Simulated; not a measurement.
# SnGe2Se3: the cost of one run

Computed with an electronic-structure code (DFT PBE, scalar-relativistic, plane waves, PAW, unless a step's input says otherwise).

## Step 1: The starting structure

The structure is orthorhombic, space group Cmcm (No. 63). Conventional cell: a = 12.606 Å, b = 11.412 Å, c = 4.210 Å, α = 90.00°, β = 90.00°, γ = 90.00°. Sn (site symmetry m2m) is surrounded by 5 Se at 2.69 to 2.99 Å. Around Ge (site symmetry m) lie 5 Se at 2.69 to 2.99 Å. Se (site symmetry m) has 3 Ge at 2.69 to 2.99 Å and 2 Sn at 2.99 Å as nearest neighbours. Se (site symmetry m2m) has 1 Sn at 2.69 Å and 4 Ge at 2.99 Å as nearest neighbours.

Structure file:

```
CELL_PARAMETERS angstrom
6.30311 -5.70595 0.00000
6.30311 5.70595 0.00000
0.00000 0.00000 4.20988
ATOMIC_POSITIONS crystal
Sn 0.88000 0.12000 0.75000
Sn 0.12000 0.88000 0.25000
Ge 0.21333 0.45333 0.75000
Ge 0.54667 0.78667 0.75000
Ge 0.45333 0.21333 0.25000
Ge 0.78667 0.54667 0.25000
Se 0.97733 0.68933 0.75000
Se 0.64400 0.35600 0.75000
Se 0.31067 0.02267 0.75000
Se 0.68933 0.97733 0.25000
Se 0.35600 0.64400 0.25000
Se 0.02267 0.31067 0.25000
```

The start is an ordering of an alloy on its end members' structure types: elements ordered on the sites of the SnSe type, Ge/Sn on Sn (Cmcm, No. 63).

## Step 2: A first look at the guess

input.yaml

```yaml
crystal:
  lattice:
    - [6.30311461, -5.70595182, 0.0]
    - [6.30311461, 5.70595182, 0.0]
    - [0.0, 0.0, 4.20987599]
  atoms:
    - { symbol: Sn, position: [0.88, 0.12, 0.75] }
    - { symbol: Sn, position: [0.12, 0.88, 0.25] }
    - { symbol: Ge, position: [0.21333333, 0.45333333, 0.75] }
    - { symbol: Ge, position: [0.54666667, 0.78666667, 0.75] }
    - { symbol: Ge, position: [0.45333333, 0.21333333, 0.25] }
    - { symbol: Ge, position: [0.78666667, 0.54666667, 0.25] }
    - { symbol: Se, position: [0.97733333, 0.68933334, 0.75] }
    - { symbol: Se, position: [0.64399999, 0.35600001, 0.75] }
    - { symbol: Se, position: [0.31066666, 0.02266667, 0.75] }
    - { symbol: Se, position: [0.68933334, 0.97733333, 0.25] }
    - { symbol: Se, position: [0.35600001, 0.64399999, 0.25] }
    - { symbol: Se, position: [0.02266667, 0.31066666, 0.25] }
basis:
  ecutwfc: 420
kpoints:
  mp_grid: { grid: [2, 2, 4] }
hamiltonian:
  xc: pbe
scf:
  occupations: { method: gaussian, width: 0.1 }
  lower_state_search: "off"
output:
  forces: true
  stress: true
  eigenvalues: true
```

Command:

```
$ dft run input.yaml --threads 1 --pin off --max-ram 2560MiB --backend cpu --events-out ev --progress --plain --runs-dir out
```

**Question.** How long does this run take on 1 thread of AMD EPYC 7R43 (Zen 3), shared host, and how much memory does it need?

About 12 s, with a peak of 0.75 GiB.
